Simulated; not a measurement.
# CH₃FZn: geometry optimisation

Aim: relax CH₃FZn at this level.

Computed with an electronic-structure code. Level: RKS CAM-B3LYP-D4/def2-SVP.

2 further runs of the same task are left out: 2 set aside as unsound or not needed.

### Step 1. The starting structure

SMILES `[CH3][Zn][F]`, 6 atoms, charge 0, spin multiplicity 1.

Atoms are counted from 1 here; the program's logs count them from 0.

Bond lengths: C1–Zn2 1.923 Å, C1–H4 1.108 Å, C1–H5 1.108 Å, C1–H6 1.109 Å, Zn2–F3 1.757 Å. Angles: Zn2–C1–H4 110.3°, Zn2–C1–H5 110.9°, Zn2–C1–H6 110.8°, H4–C1–H5 108.3°, H4–C1–H6 108.3°, H5–C1–H6 108.3°, C1–Zn2–F3 179.3°.

Coordinates:

```mol
CH3FZn
  3D, bonds by distance, orders not assigned

  6  5  0  0  0  0  0  0  0  0999 V2000
    0.4664   -0.4162    0.4043 C   0  0
   -0.7212    0.6488   -0.6694 Zn  0  0
   -1.8203    1.6073   -1.6491 F   0  0
    0.0322   -1.4218    0.5745 H   0  0
    1.4469   -0.5417   -0.0972 H   0  0
    0.6381    0.0595    1.3907 H   0  0
  1  2  8  0
  1  4  8  0
  1  5  8  0
  1  6  8  0
  2  3  8  0
M  END
```

### Step 2. Relaxation

Contents of input.yaml:

```yaml
crystal:
  periodic: [false, false, false]
  atoms:
    - { symbol: C, position_ang: [0.466431, -0.416241, 0.404266] }
    - { symbol: Zn, position_ang: [-0.721191, 0.648778, -0.669405] }
    - { symbol: F, position_ang: [-1.820308, 1.607327, -1.649093] }
    - { symbol: H, position_ang: [0.032169, -1.421772, 0.574482] }
    - { symbol: H, position_ang: [1.446936, -0.541737, -0.097169] }
    - { symbol: H, position_ang: [0.638063, 0.059545, 1.390719] }
basis:
  gaussian: { orbitals: def2-SVP }
hamiltonian:
  xc: { name: CAM-B3LYP }
  dispersion: d4
output:
  forces: true
relax:
  f_tol: 0.003
  max_steps: 120
```

Command:

```
$ dft run input.yaml --threads 1 --pin off --max-ram 2560MiB --backend cpu --events-out ev --progress --plain --runs-dir out
```

Output (excerpt; [...] marks lines left out):

```text
Warning: RAYON_NUM_THREADS=1 ignored (pool sized by the plan → 1); use --threads N
[...]
Functional definition: CAM-B3LYP
[...]
782 factors; integrals over basis functions are off by at most 3.3e-4 eV
194 factors; integrals over basis functions are off by at most 2.1e-6 eV
[...]
mean field -52215.09228408 eV, -1918.8692487793 hartree, gradient 2.0e-5 eV, S^2 0.000000; 0 other end points of the search recorded, 0 dependent functions left out
[...]
reference -52215.09239531 eV, -1918.8692528668 hartree; 24, 24 occupied and 50, 50 virtual orbitals, 782 factors
relax step   1: F+E_penalty+E_count = -52215.14785961 eV  Δ(F+E_penalty+E_count) = +0.000e0 eV  max|allowed force component| = 2.925e-1 eV/Å  Δτ_max = 0.0000 Å  (26 SCF iters, accepted)
[...]
relax step   4: F+E_penalty+E_count = -52215.15645749 eV  Δ(F+E_penalty+E_count) = +1.877e-5 eV  max|allowed force component| = 2.337e-2 eV/Å  Δτ_max = 0.0020 Å  (25 SCF iters, rejected (line search))
[...]
relax step   5: F+E_penalty+E_count = -52215.15648363 eV  Δ(F+E_penalty+E_count) = -7.373e-6 eV  max|allowed force component| = 1.217e-3 eV/Å  Δτ_max = 0.0010 Å  (20 SCF iters, accepted)
782 factors; integrals over basis functions are off by at most 3.1e-4 eV
194 factors; integrals over basis functions are off by at most 2.1e-6 eV
mean field -52215.10075376 eV, -1918.8695600342 hartree, gradient 6.0e-5 eV, S^2 0.000000; 1 other end points of the search recorded, 0 dependent functions left out
[...]
reference -52215.10086501 eV, -1918.8695641226 hartree; 24, 24 occupied and 50, 50 virtual orbitals, 782 factors
Total energy: -52215.15659488 eV, -1918.8716121577 hartree
Atom 0 at     0.461002    -0.414980     0.401300 Å, force     0.000672    -0.000836     0.000732 eV/Å
Atom 1 at    -0.724544     0.642875    -0.667850 Å, force    -0.001217    -0.000898    -0.000061 eV/Å
Atom 2 at    -1.802718     1.601383    -1.638321 Å, force     0.000619     0.000995    -0.000250 eV/Å
Atom 3 at     0.040141    -1.416013     0.576444 Å, force     0.000495    -0.000119     0.000302 eV/Å
Atom 4 at     1.434270    -0.535993    -0.096630 Å, force    -0.000296     0.000456    -0.000479 eV/Å
Atom 5 at     0.633949     0.058628     1.378857 Å, force    -0.000274     0.000401    -0.000243 eV/Å
Dipole moment:     0.313996    -0.278675     0.282384 e Å
```

Run time: 18 s. Hardware: 1 thread of Arm Neoverse V1, shared host; peak memory 0.15 GiB.

The steps of the relaxation:

```csv
step,energy from step 1 (eV),largest force component (eV/Å)
1,0.0000,0.2925
2,-0.0072,0.1520
3,-0.0086,0.0081
4,-0.0086,0.0234
5,-0.0086,0.0012
```

Distances of close pairs at the start and the end, largest changes first:

```csv
bond,before (Å),after (Å),change (Å)
Zn2–F3,1.757,1.739,-0.018
C1–H6,1.109,1.100,-0.009
C1–H4,1.108,1.100,-0.009
C1–H5,1.108,1.100,-0.008
C1–Zn2,1.923,1.915,-0.008
```

### Step 3. Outcome

| quantity | value |
| --- | --- |
| energy gained | 0.0086 eV |
| root mean square move | 0.013 Å |
| dipole moment | 2.43 D |

What this shows: Bond lengths: C1–Zn2 1.915 Å, C1–H4 1.100 Å, C1–H5 1.100 Å, C1–H6 1.100 Å, Zn2–F3 1.739 Å. Angles: Zn2–C1–H4 110.8°, Zn2–C1–H5 110.8°, Zn2–C1–H6 110.8°, H4–C1–H5 108.1°, H4–C1–H6 108.1°, H5–C1–H6 108.1°, C1–Zn2–F3 179.9°. No frequencies were computed here.
